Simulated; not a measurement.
**K2ZrO2: a trial structure relaxed**

Where does this trial cell of K2ZrO2 go when cell and atoms are let free?

Program: an electronic-structure code. Level of theory: DFT PBE, scalar-relativistic, plane waves, PAW. These are calculated values, not measurements.

**1. The structure to begin with**

The structure is hexagonal, space group P6/mmm (No. 191). Conventional cell: a = 5.218 Å, b = 5.218 Å, c = 5.096 Å, α = 90.00°, β = 90.00°, γ = 120.00°. K (site symmetry -6m2) has 3 K at 3.01 Å and 6 O at 3.09 Å as nearest neighbours. Zr (site symmetry 6/mmm) is surrounded by 2 O at 1.85 Å. Around O (site symmetry 6mm) lie 1 O at 1.40 Å and 1 Zr at 1.85 Å.

Coordinates:

```
K Zr O
1.0
     5.21757    0.00000    0.00000
    -2.60879    4.51855    0.00000
     0.00000    0.00000    5.09571
K Zr O
2 1 2
Direct
  0.33333 0.66667 0.50000
  0.66667 0.33333 0.50000
  0.00000 0.00000 0.00000
  0.00000 0.00000 0.36221
  0.00000 0.00000 0.63779
```

A structure generator made this guess: random cell by space group and Wyckoff sites (P6/mmm, No. 191). The dimensions are guesses.

**2. Probe: one point on a coarse mesh**

input.yaml reads:

```yaml
crystal:
  lattice:
    - [5.21757403, 0.0, 0.0]
    - [-2.60878701, 4.51855165, 0.0]
    - [0.0, 0.0, 5.09570739]
  atoms:
    - { symbol: K, position: [0.33333333, 0.66666667, 0.5] }
    - { symbol: K, position: [0.66666667, 0.33333333, 0.5] }
    - { symbol: Zr, position: [0.0, 0.0, 0.0] }
    - { symbol: O, position: [0.0, 0.0, 0.36221214] }
    - { symbol: O, position: [0.0, 0.0, 0.63778786] }
basis:
  ecutwfc: 420
kpoints:
  mp_grid: { grid: [6, 6, 4] }
hamiltonian:
  xc: pbe
scf:
  occupations: { method: gaussian, width: 0.1 }
  lower_state_search: "off"
output:
  forces: true
  stress: true
  eigenvalues: true
```

Run with:

```console
dft run input.yaml --threads 1 --pin off --max-ram 2560MiB --backend cpu --events-out ev --progress --plain --runs-dir out
```

Standard output, shortened:

```text
[...]
SCF converged after 9 iterations
Free energy (F): -8390.259686 eV
[...]
E sigma→0 (E₀):  -8390.248426 eV
Entropy (-TS):   -0.022522 eV (-4.504 meV/atom)
Fermi energy:    7.355957 eV
[...]
--- Forces (eV/Å), atoms counted from 1 ---
  atom   1  K     -0.00000000     0.00000000     0.00000000
  atom   2  K      0.00000000    -0.00000000    -0.00000000
  atom   3  Zr    -0.00000000    -0.00000000     0.00000000
  atom   4  O     -0.00000000     0.00000000    -0.95742148
  atom   5  O      0.00000000    -0.00000000     0.95742148
[...]
--- Stress (GPa, compression-positive) ---
        2.197607       0.000000       0.000000
        0.000000       2.197607      -0.000000
        0.000000      -0.000000      24.835579
  P = ⅓ Tr σ = 9.7436 GPa (97.436 kbar)
--- Band table (eV; the first three rows and the last of 21) ---
  k-point 0: bands = ["-42.5441", "-25.5068", "-25.1716", "-22.0454", "-20.4434", "-20.4434", "-18.2019", "-9.4254", "-9.4254", "-9.3999", "-8.7330", "-8.5244", "-8.5244", "-8.4769", "-4.3555", "-1.0020", "-1.0020", "1.9937", "1.9937", "4.4215", "7.5584", "7.5584", "9.7008", "10.5944", [...]
[...]
```

Wall time 4.5 s (1 thread of Intel Xeon Platinum 8259CL at 2.50GHz (Skylake/Cascade Lake), shared host); peak memory 0.45 GiB.

Read-out: pressure 9.7 GPa, largest force 0.96 eV/Å, gap on this mesh none (metal). A cheap, loose relaxation comes first.

(Continued in part 2 of 3.)
